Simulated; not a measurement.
# Sn3H3Pt: a trial structure relaxed

The task: take a trial cell of Sn3H3Pt to zero force and stress.

Program: an electronic-structure code. Level of theory: DFT PBE, scalar-relativistic, plane waves, PAW. These are calculated values, not measurements.

**1. The system as given**

It takes space group Pm-3m (No. 221, cubic). The conventional cell has a = 5.028 Å, b = 5.028 Å, c = 5.028 Å, α = 90.00°, β = 90.00°, γ = 90.00°. Around Sn (site symmetry 4/mmm) lie 4 H at 2.51 Å. Around H (site symmetry 4/mmm) lie 4 Sn at 2.51 Å and 2 Pt at 2.51 Å. Around Pt (site symmetry m-3m) lie 6 H at 2.51 Å.

Structure file:

```cif
data_structure
_symmetry_space_group_name_H-M 'P 1'
_symmetry_Int_Tables_number 1
_cell_length_a 5.0276
_cell_length_b 5.0276
_cell_length_c 5.0276
_cell_angle_alpha 90.000
_cell_angle_beta 90.000
_cell_angle_gamma 90.000
_cell_volume 127.08
loop_
_atom_site_label
_atom_site_type_symbol
_atom_site_fract_x
_atom_site_fract_y
_atom_site_fract_z
_atom_site_occupancy
Sn1 Sn 0.00000 0.50000 0.50000 1
Sn2 Sn 0.50000 0.00000 0.50000 1
Sn3 Sn 0.50000 0.50000 0.00000 1
H1 H 0.50000 0.00000 0.00000 1
H2 H 0.00000 0.50000 0.00000 1
H3 H 0.00000 0.00000 0.50000 1
Pt1 Pt 0.00000 0.00000 0.00000 1
```

Recipe of the guess: species swapped into a database cell of Ca3PCl3 (Pm-3m, No. 221), with H on the Ca sites, Pt on the P sites and Sn on the Cl sites. Its size is a rough estimate.

**2. Probe: one point on a coarse mesh**

Input file input.yaml:

```yaml
crystal:
  lattice:
    - [5.02760428, 0.0, 0.0]
    - [0.0, 5.02760428, 0.0]
    - [0.0, 0.0, 5.02760428]
  atoms:
    - { symbol: Sn, position: [0.0, 0.5, 0.5] }
    - { symbol: Sn, position: [0.5, 0.0, 0.5] }
    - { symbol: Sn, position: [0.5, 0.5, 0.0] }
    - { symbol: H, position: [0.5, 0.0, 0.0] }
    - { symbol: H, position: [0.0, 0.5, 0.0] }
    - { symbol: H, position: [0.0, 0.0, 0.5] }
    - { symbol: Pt, position: [0.0, 0.0, 0.0] }
basis:
  ecutwfc: 420
kpoints:
  mp_grid: { grid: [4, 4, 4] }
hamiltonian:
  xc: pbe
scf:
  occupations: { method: gaussian, width: 0.1 }
  lower_state_search: "off"
output:
  forces: true
  stress: true
  eigenvalues: true
```

Started as:

```sh
$ dft run input.yaml --threads 1 --pin off --max-ram 2048MiB --backend cpu --events-out ev --progress --plain --runs-dir out
```

Log (excerpt; [...] marks lines left out):

```text
[...]
SCF converged after 7 iterations
Free energy (F): -30639.005215 eV
[...]
E sigma→0 (E₀):  -30638.990884 eV
Entropy (-TS):   -0.028660 eV (-4.094 meV/atom)
Fermi energy:    9.271759 eV
[...]
--- Forces (eV/Å), atoms counted from 1 ---
  atom   1  Sn     0.00000000     0.00000000     0.00000000
  atom   2  Sn     0.00000000    -0.00000000     0.00000000
  atom   3  Sn     0.00000000    -0.00000000     0.00000000
  atom   4  H     -0.00000000    -0.00000000     0.00000000
  atom   5  H      0.00000000     0.00000000     0.00000000
  atom   6  H      0.00000000     0.00000000    -0.00000000
  atom   7  Pt    -0.00000000     0.00000000     0.00000000
[...]
--- Stress (GPa, compression-positive) ---
       -8.779343       0.000000      -0.000000
        0.000000      -8.779343       0.000000
        0.000000       0.000000      -8.779343
  P = ⅓ Tr σ = -8.7793 GPa (-87.793 kbar)
--- Band table (eV; the first three rows and the last of 10) ---
[...]
```

Run time: 2.8 s. Hardware: 1 thread of Arm Neoverse V2, shared host; peak memory 0.37 GiB.

Read-out: pressure -8.8 GPa, largest force 0.00 eV/Å, gap on this mesh none (metal). A cheap, loose relaxation comes first.

**3. Coarse relaxation**

Changes to input.yaml since step 2:

```diff
@@ -26 +26,6 @@
   eigenvalues: true
+relax:
+  adjacent_minimum: "off"
+  f_tol: 0.04
+  max_steps: 70
+  cell: { stress_tol: 0.4 }
```

Started as:

```sh
$ dft run input.yaml --threads 1 --pin off --max-ram 2048MiB --backend cpu --events-out ev --progress --plain --runs-dir out
```

Log:

```text
Warning: RAYON_NUM_THREADS=1 ignored (pool sized by the plan → 1); use --threads N
Engine: dft, aarch64-unknown-linux-gnu
Pseudopotentials: kind: paw
Pseudopotential: Sn, paw, valence charge 14, recommended cutoff 420 eV (normal), Sn.paw
Pseudopotential: H, paw, valence charge 1, recommended cutoff 420 eV (normal), H.paw
Pseudopotential: Pt, paw, valence charge 18, recommended cutoff 420 eV (normal), Pt.paw
Functional definition: PBE
  parameter kappa = 0.804
  parameter beta = 0.06672455060314922
  exchange = pbe_x(kappa = kappa, mu = beta*pi^2/3)
  correlation = pbe_c(beta = beta)
Crystal: 7 atoms, lattice volume = 127.082 Å³
Basis set: ecut = 420 eV, 2517 PW (Γ), exchange–correlation on 72×72×72 points (8 copies of the dense FFT grid, shifted against one another)
Bands: 39, of which v1, the nominal top of the filled ones, is band 32 counted from 1 (31 counted from 0)
Symmetry: 48 space group operations
Space group: Pm-3m (ITA 221), of the structure as read, at distance tolerance 5.0e-5 Å
k-points: 10 of 64
Non-local potential: Sn, projectors of the file, l = 0: 2, l = 1: 2, l = 2: 2, l = 3: 2
Non-local potential: H, projectors of the file, l = 0: 2, l = 1: 1
Non-local potential: Pt, projectors of the file, l = 0: 3, l = 1: 2, l = 2: 2, l = 3: 1
PAW form: soft (Blöchl's): semilocal exchange-correlation on the pseudo side does not see the compensation charge
PAW one-centre angular grid: Sn, 590 points (default); XC on 64 Gauss nodes
PAW one-centre angular grid: H, 110 points (default); XC on 64 Gauss nodes
PAW one-centre angular grid: Pt, 590 points (default); XC on 64 Gauss nodes
Initial density: superposition of atomic densities (neutral atoms: chi_scale 0, normalization atom), corrected by the library's trained network
Initial wavefunctions: pseudopotential atomic-orbital guess
Functional: x = pbe(κ = 0.804, μ = 0.2195149727645171), c = pbe(β = 0.06672455060314922)
SCF iter   1: F=—  HF=-30639.007861 eV  |F-HF|=—  |Δ(HF+E_count)|=         —  Δρ=4.75e-3  dr2=2.53e-2  ethr=1.77e-3  ⟨swp⟩=9.3  Hψ=1672  notcnv=0
preconditioner: auto → Resta (q_TF=auto, 2.427 Å⁻¹)  ε∞=3.4  [insulator: Δε(μ)=0.115 eV  Ē_g=15.873 eV  σ=0.100 eV  W_gap=0.54  n_scr=26 (ndim 8)  ℏωp=24.4 eV  f_vac=0.000  D(μ)=5.84/eV (n_scr^D=56)  ε∞_Penn≈3.4]
SCF iter   2: F=—  HF=-30639.005401 eV  |F-HF|=—  |Δ(HF+E_count)|=   2.46e-3  Δρ=1.95e-3  dr2=2.96e-3  ethr=4.01e-5  ⟨swp⟩=1.7  Hψ=489  notcnv=0
preconditioner: auto → Kerker (q_TF=auto, 2.427 Å⁻¹)  [metal: Δε(μ)=0.095 eV  Ē_g=15.867 eV  σ=0.100 eV  W_gap=0.46  n_scr=26 (ndim 8)  ℏωp=24.4 eV  f_vac=0.000  D(μ)=5.75/eV (n_scr^D=56)]
SCF iter   3: F=—  HF=-30639.005204 eV  |F-HF|=—  |Δ(HF+E_count)|=   1.97e-4  Δρ=3.96e-4  dr2=1.50e-4  ethr=4.70e-6  ⟨swp⟩=1.9  Hψ=434  notcnv=0
SCF iter   4: F=—  HF=-30639.005215 eV  |F-HF|=—  |Δ(HF+E_count)|=   1.12e-5  Δρ=1.09e-4  dr2=1.73e-5  ethr=2.37e-7  ⟨swp⟩=2.0  Hψ=486  notcnv=0
SCF iter   5: F=—  HF=-30639.005215 eV  |F-HF|=—  |Δ(HF+E_count)|=   1.06e-7  Δρ=2.15e-5  dr2=6.04e-7  ethr=2.75e-8  ⟨swp⟩=2.0  Hψ=455  notcnv=0
SCF iter   6: F=—  HF=-30639.005215 eV  |F-HF|=—  |Δ(HF+E_count)|=   2.35e-8  Δρ=8.09e-6  dr2=1.00e-7  ethr=1.59e-10  ⟨swp⟩=8.4  Hψ=1777  notcnv=0
SCF iter   7: F=-30639.005215 eV  HF=-30639.005215 eV  |F-HF|=1.52e-8  |Δ(HF+E_count)|=   2.18e-8  Δρ=3.02e-6  dr2=2.25e-8  ethr=1.59e-10  ⟨swp⟩=4.2  Hψ=1221  notcnv=0
SCF 1 converged in 7 iterations: F = -30639.005215 eV  dr2 = 2.25e-8
relax step   1: F+E_penalty+E_count = -30639.00521464 eV  Δ(F+E_penalty+E_count) = +0.000e0 eV  max|allowed force component| = 8.684e-29 eV/Å  Δτ_max = 0.0000 Å  P = -8.779 GPa  Ω = 127.082 Å³  (7 SCF iters, dr2 threshold 1.00e-7 eV, accepted)
Crystal: 7 atoms, lattice volume = 109.387 Å³
Basis set: ecut = 420 eV, 2103 PW (Γ), exchange–correlation on 72×72×72 points (8 copies of the dense FFT grid, shifted against one another)
Initial density: handed on by an earlier stage of this run
Initial wavefunctions: those handed on with the density
iter 1 solved again at ethr=1.25e-3 eV; its pass at ethr=3.10e-3 eV (dr2=7.89e-1 eV) is discarded
SCF iter   1: F=—  HF=-30639.817904 eV  |F-HF|=—  |Δ(HF+E_count)|=         —  Δρ=1.86e-2  dr2=7.95e-1  ethr=1.25e-3  ⟨swp⟩=1.0  Hψ=2189  notcnv=0
preconditioner: auto → Resta (q_TF=auto, 2.489 Å⁻¹)  ε∞=3.6  [insulator: Δε(μ)=0.134 eV  Ē_g=16.387 eV  σ=0.100 eV  W_gap=0.57  n_scr=26 (ndim 8)  ℏωp=26.3 eV  f_vac=0.000  D(μ)=3.05/eV (n_scr^D=18)  ε∞_Penn≈3.6]
SCF iter   2: F=—  HF=-30639.735445 eV  |F-HF|=—  |Δ(HF+E_count)|=   8.25e-2  Δρ=6.98e-3  dr2=1.16e-1  ethr=1.25e-3  ⟨swp⟩=1.7  Hψ=402  notcnv=0
SCF iter   3: F=—  HF=-30639.722908 eV  |F-HF|=—  |Δ(HF+E_count)|=   1.25e-2  Δρ=1.60e-3  dr2=1.45e-3  ethr=1.85e-4  ⟨swp⟩=1.5  Hψ=463  notcnv=0
SCF iter   4: F=—  HF=-30639.722799 eV  |F-HF|=—  |Δ(HF+E_count)|=   1.09e-4  Δρ=6.69e-4  dr2=7.82e-4  ethr=2.30e-6  ⟨swp⟩=2.0  Hψ=709  notcnv=0
SCF iter   5: F=—  HF=-30639.722724 eV  |F-HF|=—  |Δ(HF+E_count)|=   7.50e-5  Δρ=1.62e-4  dr2=4.85e-5  ethr=1.24e-6  ⟨swp⟩=1.1  Hψ=373  notcnv=0
SCF iter   6: F=—  HF=-30639.722729 eV  |F-HF|=—  |Δ(HF+E_count)|=   4.46e-6  Δρ=1.03e-5  dr2=2.01e-7  ethr=1.11e-9  ⟨swp⟩=7.7  Hψ=1835  notcnv=0
SCF iter   7: F=-30639.722729 eV  HF=-30639.722729 eV  |F-HF|=8.12e-9  |Δ(HF+E_count)|=   1.42e-8  Δρ=2.90e-6  dr2=9.50e-9  ethr=3.19e-10  ⟨swp⟩=2.2  Hψ=1164  notcnv=0
SCF 2 converged in 7 iterations: F = -30639.722729 eV  dr2 = 9.50e-9
relax step   2: F+E_penalty+E_count = -30639.72272882 eV  Δ(F+E_penalty+E_count) = -7.175e-1 eV  max|allowed force component| = 1.589e-29 eV/Å  Δτ_max = 0.0000 Å  P = -3.115 GPa  Ω = 109.387 Å³  energy of the carried Pulay correction = +6.941e-3 eV  (7 SCF iters, dr2 threshold 7.00e-7 eV, accepted)
Crystal: 7 atoms, lattice volume = 101.625 Å³
Basis set: ecut = 420 eV, 1935 PW (Γ), exchange–correlation on 72×72×72 points (8 copies of the dense FFT grid, shifted against one another)
iter 1 solved again at ethr=3.22e-4 eV; its pass at ethr=3.10e-3 eV (dr2=2.03e-1 eV) is discarded
SCF iter   1: F=—  HF=-30639.792198 eV  |F-HF|=—  |Δ(HF+E_count)|=         —  Δρ=9.91e-3  dr2=2.06e-1  ethr=3.22e-4  ⟨swp⟩=1.0  Hψ=1994  notcnv=0
preconditioner: auto → Resta (q_TF=auto, 2.519 Å⁻¹)  ε∞=3.7  [insulator: Δε(μ)=0.224 eV  Ē_g=16.698 eV  σ=0.100 eV  W_gap=0.69  n_scr=26 (ndim 8)  ℏωp=27.3 eV  f_vac=0.000  D(μ)=2.35/eV (n_scr^D=18)  ε∞_Penn≈3.7]
SCF iter   2: F=—  HF=-30639.768807 eV  |F-HF|=—  |Δ(HF+E_count)|=   2.34e-2  Δρ=4.00e-3  dr2=3.78e-2  ethr=3.22e-4  ⟨swp⟩=1.0  Hψ=390  notcnv=0
SCF iter   3: F=—  HF=-30639.763556 eV  |F-HF|=—  |Δ(HF+E_count)|=   5.25e-3  Δρ=7.68e-4  dr2=5.42e-4  ethr=6.00e-5  ⟨swp⟩=2.0  Hψ=412  notcnv=0
SCF iter   4: F=—  HF=-30639.763457 eV  |F-HF|=—  |Δ(HF+E_count)|=   9.94e-5  Δρ=1.23e-4  dr2=1.65e-5  ethr=8.61e-7  ⟨swp⟩=2.0  Hψ=736  notcnv=0
iter 5 did not close the SCF: its close was put off for the readings that it lacked (scf_convergence_deferred on its scf_iter line)
SCF iter   5: F=-30639.763455 eV  HF=-30639.763455 eV  |F-HF|=2.60e-7  |Δ(HF+E_count)|=   1.43e-6  Δρ=2.48e-5  dr2=5.09e-7  ethr=2.62e-8  ⟨swp⟩=2.0  Hψ=445  notcnv=0
SCF iter   6: F=-30639.763455 eV  HF=-30639.763455 eV  |F-HF|=1.21e-8  |Δ(HF+E_count)|=   6.65e-8  Δρ=4.14e-6  dr2=1.09e-8  ethr=8.08e-10  ⟨swp⟩=4.3  Hψ=1659  notcnv=0
SCF 3 converged in 6 iterations: F = -30639.763455 eV  dr2 = 1.09e-8
relax step   3: F+E_penalty+E_count = -30639.76345509 eV  Δ(F+E_penalty+E_count) = -4.073e-2 eV  max|allowed force component| = 1.675e-29 eV/Å  Δτ_max = 0.0000 Å  P = +1.965 GPa  Ω = 101.625 Å³  energy of the carried Pulay correction = +1.033e-2 eV  (6 SCF iters, dr2 threshold 7.00e-7 eV, accepted)
Crystal: 7 atoms, lattice volume = 104.492 Å³
Basis set: ecut = 420 eV, 2007 PW (Γ), exchange–correlation on 72×72×72 points (8 copies of the dense FFT grid, shifted against one another)
iter 1 solved again at ethr=6.42e-5 eV; its pass at ethr=3.10e-3 eV (dr2=4.05e-2 eV) is discarded
SCF iter   1: F=—  HF=-30639.782723 eV  |F-HF|=—  |Δ(HF+E_count)|=         —  Δρ=4.29e-3  dr2=4.05e-2  ethr=6.42e-5  ⟨swp⟩=1.1  Hψ=2179  notcnv=0
preconditioner: auto → Resta (q_TF=auto, 2.508 Å⁻¹)  ε∞=3.6  [insulator: Δε(μ)=0.121 eV  Ē_g=16.600 eV  σ=0.100 eV  W_gap=0.60  n_scr=26 (ndim 8)  ℏωp=26.9 eV  f_vac=0.000  D(μ)=2.49/eV (n_scr^D=18)  ε∞_Penn≈3.6]
SCF iter   2: F=—  HF=-30639.778556 eV  |F-HF|=—  |Δ(HF+E_count)|=   4.17e-3  Δρ=1.70e-3  dr2=7.57e-3  ethr=6.42e-5  ⟨swp⟩=1.0  Hψ=390  notcnv=0
preconditioner: auto → Kerker (q_TF=auto, 2.508 Å⁻¹)  [metal: Δε(μ)=0.089 eV  Ē_g=16.596 eV  σ=0.100 eV  W_gap=0.46  n_scr=26 (ndim 8)  ℏωp=26.9 eV  f_vac=0.000  D(μ)=2.50/eV (n_scr^D=18)]
SCF iter   3: F=—  HF=-30639.777574 eV  |F-HF|=—  |Δ(HF+E_count)|=   9.82e-4  Δρ=3.52e-4  dr2=2.06e-4  ethr=1.20e-5  ⟨swp⟩=1.7  Hψ=401  notcnv=0
SCF iter   4: F=—  HF=-30639.777540 eV  |F-HF|=—  |Δ(HF+E_count)|=   3.37e-5  Δρ=5.82e-5  dr2=6.85e-6  ethr=3.27e-7  ⟨swp⟩=2.2  Hψ=556  notcnv=0
iter 5 did not close the SCF: its close was put off for the readings that it lacked (scf_convergence_deferred on its scf_iter line)
SCF iter   5: F=-30639.777539 eV  HF=-30639.777539 eV  |F-HF|=1.69e-7  |Δ(HF+E_count)|=   9.83e-7  Δρ=1.36e-5  dr2=3.19e-7  ethr=1.09e-8  ⟨swp⟩=1.6  Hψ=402  notcnv=0
SCF iter   6: F=-30639.777539 eV  HF=-30639.777539 eV  |F-HF|=1.39e-8  |Δ(HF+E_count)|=   3.39e-8  Δρ=4.51e-6  dr2=2.22e-8  ethr=5.06e-10  ⟨swp⟩=3.1  Hψ=1461  notcnv=0
SCF 4 converged in 6 iterations: F = -30639.777539 eV  dr2 = 2.22e-8
relax step   4: F+E_penalty+E_count = -30639.77753884 eV  Δ(F+E_penalty+E_count) = -1.408e-2 eV  max|allowed force component| = 2.049e-29 eV/Å  Δτ_max = 0.0000 Å  P = -0.190 GPa  Ω = 104.492 Å³  energy of the carried Pulay correction = +9.049e-3 eV  (6 SCF iters, dr2 threshold 7.00e-7 eV, accepted)
Basis set: ecut = 420 eV, 2007 PW (Γ), exchange–correlation on 64×64×64 points (8 copies of the dense FFT grid, shifted against one another)
Initial wavefunctions: pseudopotential atomic-orbital guess (no wavefunctions were taken with the density)
iter 1 solved again at ethr=1.62e-7 eV; its pass at ethr=3.10e-3 eV (dr2=1.02e-4 eV) is discarded
SCF iter   1: F=—  HF=-30639.770421 eV  |F-HF|=—  |Δ(HF+E_count)|=         —  Δρ=3.20e-4  dr2=1.45e-5  ethr=1.62e-7  ⟨swp⟩=3.0  Hψ=2609  notcnv=0
preconditioner: auto → Kerker (q_TF=auto, 2.508 Å⁻¹)  [metal: Δε(μ)=0.067 eV  Ē_g=16.594 eV  σ=0.100 eV  W_gap=0.34  n_scr=26 (ndim 8)  ℏωp=26.9 eV  f_vac=0.000  D(μ)=2.51/eV (n_scr^D=18)]
SCF iter   2: F=—  HF=-30639.770424 eV  |F-HF|=—  |Δ(HF+E_count)|=   3.68e-6  Δρ=1.67e-4  dr2=3.72e-6  ethr=2.31e-8  ⟨swp⟩=3.0  Hψ=744  notcnv=0
SCF iter   3: F=—  HF=-30639.770436 eV  |F-HF|=—  |Δ(HF+E_count)|=   1.15e-5  Δρ=1.93e-5  dr2=7.12e-8  ethr=5.90e-9  ⟨swp⟩=2.0  Hψ=707  notcnv=0
iter 4 did not close the SCF: its close was put off for the readings that it lacked (scf_convergence_deferred on its scf_iter line)
SCF iter   4: F=-30639.770436 eV  HF=-30639.770436 eV  |F-HF|=1.59e-9  |Δ(HF+E_count)|=   1.87e-7  Δρ=2.08e-6  dr2=3.04e-9  ethr=1.13e-10  ⟨swp⟩=2.0  Hψ=708  notcnv=0
iter 5 did not close the SCF: its close was put off for the readings that it lacked (scf_convergence_deferred on its scf_iter line)
SCF iter   5: F=-30639.770436 eV  HF=-30639.770436 eV  |F-HF|=4.37e-11  |Δ(HF+E_count)|=  2.84e-10  Δρ=3.61e-7  dr2=1.31e-10  ethr=4.83e-12  ⟨swp⟩=2.5  Hψ=680  notcnv=0
SCF iter   6: F=-30639.770436 eV  HF=-30639.770436 eV  |F-HF|=0.00e0  |Δ(HF+E_count)|=  1.46e-11  Δρ=9.25e-8  dr2=1.13e-11  ethr=1.00e-12  ⟨swp⟩=2.6  Hψ=1124  notcnv=0
SCF 5 converged in 6 iterations: F = -30639.770436 eV  dr2 = 1.13e-11
relax step   5: F+E_penalty+E_count = -30639.77043595 eV  Δ(F+E_penalty+E_count) = +7.103e-3 eV  max|allowed force component| = 2.415e-29 eV/Å  Δτ_max = 0.0000 Å  P = -0.218 GPa  Ω = 104.492 Å³  stress off target by 2.18e-1 GPa  SCF on the basis re-selected at this cell (its energy is not comparable with the rows above)  (6 SCF iters)
basis re-selected at this cell: Δ(F+E_penalty+E_count) = +7.103e-3 eV, ΔP = -0.028 GPa vs the last step (what re-selecting the basis moved, of the pressure what is left beyond the Pulay correction that the steps carried, after the strain that the cell walked since its last selection, with what the two solves' SCF thresholds leave and, on support functions, any second-order correction that the steps lacked; it is no measure of the basis error at this ecutwfc). The dense FFT grid was sized anew with the basis: this SCF ran on 32×32×32 points, the steps before it on 36×36×36, so part of this shift can come from that change (see relax.cell in the input reference). This SCF's stress stands 2.18e-1 GPa from its target on what of the cell is left free (relax.cell.stress_tol is 4.00e-1 GPa) and its largest allowed force component is 2.42e-29 eV/Å (relax.f_tol is 4.00e-2 eV/Å): within both
SCF converged after 6 iterations
Free energy (F): -30639.770436 eV
Harris-Foulkes:  -30639.770436 eV  (|F-HF|=0.00e0)
Internal energy: -30639.757863 eV  (E = F + TS)
E sigma→0 (E₀):  -30639.764149 eV
Entropy (-TS):   -0.012573 eV (-1.796 meV/atom)
Fermi energy:    12.295652 eV
--- Per-component energies (eV) ---
  E_band       = -491.773831
  E_kinetic    = 1232.464139
  E_local      = -4487.084217  (includes V_loc(G=0)·N_el)
  E_nonlocal   = 106.722452
  E_hartree    = 2313.901164
  E_xc         = -1436.673655
  E_vxc        = -625.460002  (∫ρ·V_xc dr)
  E_paw        = -21858.355130  (= ΣΔE_a)
  E_vpaw       = -1346.215861  (= ΣTr[D̂ρ^β])
  E_aug_tail   = -0.002719  (compensation charges beyond the density's cutoff)
  E_ewald      = -6510.729896
  E_smearing   = -0.012573  (= −TS)
  E_closure    = 0.000000  (closes the sum)
  Σ components = -30639.770436   (vs F -30639.770436, Δ=0.00e0)
--- Forces (eV/Å), atoms counted from 1 ---
  atom   1  Sn     0.00000000     0.00000000     0.00000000
  atom   2  Sn     0.00000000    -0.00000000    -0.00000000
  atom   3  Sn    -0.00000000    -0.00000000     0.00000000
  atom   4  H      0.00000000     0.00000000    -0.00000000
  atom   5  H      0.00000000     0.00000000     0.00000000
  atom   6  H      0.00000000    -0.00000000     0.00000000
  atom   7  Pt    -0.00000000    -0.00000000     0.00000000
  max |Σ_I F_I| component: 7.64e-30 eV/Å
--- Stress (GPa, compression-positive) ---
       -0.218239      -0.000000       0.000000
       -0.000000      -0.218239       0.000000
        0.000000       0.000000      -0.218239
  P = ⅓ Tr σ = -0.2182 GPa (-2.182 kbar)
--- Band table (eV; the first three rows and the last of 10) ---
  k-point 0: bands = ["-85.5602", "-39.7976", "-39.7976", "-39.7976", "-9.5736", "-9.5736", "-9.5736", "-9.5414", "-9.5388", "-9.5388", "-9.4351", "-9.4351", "-9.4351", "-9.3746", "-9.3746", "-9.3708", "-9.3174", "-9.3174", "-9.3174", "0.4614", "5.3131", "5.3131", "8.8679", "8.8679", "8.8679", "9.4734", "9.7865", "9.7865", "9.7865", "10.0664", "10.0664", "13.3619", "13.3619", "13.9209", "13.9209", "13.9209", "15.9626", "15.9626", "15.9626"]
  k-point 1: bands = ["-85.5602", "-39.7978", "-39.7976", "-39.7976", "-9.5689", "-9.5393", "-9.5393", "-9.5349", "-9.5173", "-9.5159", "-9.4397", "-9.4355", "-9.4355", "-9.3936", "-9.3890", "-9.3736", "-9.3550", "-9.3550", "-9.3174", "0.9024", "4.1220", "5.6517", "8.2876", "8.7480", "8.7480", "8.8713", "9.7942", "9.9253", "10.2558", "10.2558", "11.7759", "12.4363", "12.7866", "13.3742", "13.3742", "15.4254", "15.6577", "15.6577", "16.7799"]
  k-point 2: bands = ["-85.5602", "-39.7979", "-39.7976", "-39.7976", "-9.5639", "-9.5309", "-9.4818", "-9.4794", "-9.4700", "-9.4700", "-9.4447", "-9.4442", "-9.4442", "-9.4264", "-9.4190", "-9.4190", "-9.4182", "-9.3726", "-9.3174", "2.1120", "2.2874", "6.2893", "7.5956", "8.6414", "8.6414", "9.5113", "9.5723", "9.8021", "10.0614", "11.3495", "11.3495", "11.8500", "11.8500", "12.2877", "15.4182", "15.6042", "16.5410", "16.5410", "17.2824"]
  k-point 9: bands = ["-85.5602", "-39.7979", "-39.7979", "-39.7979", "-9.5253", "-9.5253", "-9.5253", "-9.5117", "-9.5063", "-9.5063", "-9.5063", "-9.4154", "-9.4154", "-9.3949", "-9.3949", "-9.3949", "-9.3494", "-9.3494", "-9.3494", "4.9055", "4.9055", "4.9055", "5.4912", "5.4912", "5.4912", "7.2953", "9.4968", "9.8356", "9.8356", "10.5544", "10.5544", "10.5544", "16.6160", "16.6160", "16.6160", "18.1158", "18.1158", "18.2363", "18.2363"]
--- Relaxed structure (4 steps of the walk, 4 accepted, 1 SCFs on fresh bases) ---
  F+E_penalty+E_count = -30639.77043595 eV   max|allowed force component| = 2.415e-29 eV/Å   (the final SCF, on the basis selected at the relaxed cell)
  cell:  # Å, volume = 104.4925 Å³
    - [4.710080509121428, 2.9370431651905347e-33, 1.79753461476142e-33]
    - [2.4876595115001795e-33, 4.710080509121428, 6.419766481290787e-35]
    - [1.925929944387236e-33, 6.419766481290787e-35, 4.710080509121428]
  atoms:
    - { symbol: Sn, position: [-1.6870490850101939e-46, 0.5, 0.5] }
    - { symbol: Sn, position: [0.5, -2.598822674387495e-46, 0.5] }
    - { symbol: Sn, position: [0.5, 0.5, -1.116146542934501e-47] }
    - { symbol: H, position: [0.5, 1.0229205098464851e-46, -3.442520946598748e-47] }
    - { symbol: H, position: [5.9194254587353875e-46, 0.5, 6.220859862739585e-48] }
    - { symbol: H, position: [6.674641855219038e-46, 3.0484217900956537e-47, 0.5] }
    - { symbol: Pt, position: [-3.0008122303497627e-46, -4.355014294218734e-48, 7.009499197361574e-47] }
```

Run time: 14 s. Hardware: 1 thread of Arm Neoverse V2, shared host; peak memory 0.39 GiB.

Step by step:

| step | E - E(step 1) (eV/cell) | largest force component (eV/Å) | pressure (GPa) | volume (Å³) |
| --- | --- | --- | --- | --- |
| 1 | 0.0000 | 0.0000 | -8.78 | 127.08 |
| 2 | -0.7175 | 0.0000 | -3.12 | 109.39 |
| 3 | -0.7582 | 0.0000 | 1.96 | 101.62 |
| 4 | -0.7723 | 0.0000 | -0.19 | 104.49 |
| 5 | -0.7652 | 0.0000 | -0.22 | 104.49 |

Step 1 is the start. Step 5 repeats the geometry before it on a plane-wave basis chosen anew for that cell, so its energy need not be comparable with the rows above.

|  | before | after | change |
| --- | --- | --- | --- |
| a (Å) | 5.028 | 4.710 | -6.3 % |
| b (Å) | 5.028 | 4.710 | -6.3 % |
| c (Å) | 5.028 | 4.710 | -6.3 % |
| volume (Å³/atom) | 18.15 | 14.93 | -17.8 % |
| shortest distance (Å) | 2.514 | 2.355 | -6.3 % |
| space group (0.01 Å) | Pm-3m | Pm-3m | same |

Forces and stress were held to the start's 48 operations: a distortion of lower symmetry was not tested.

(Part 1 of 2 ends here.)
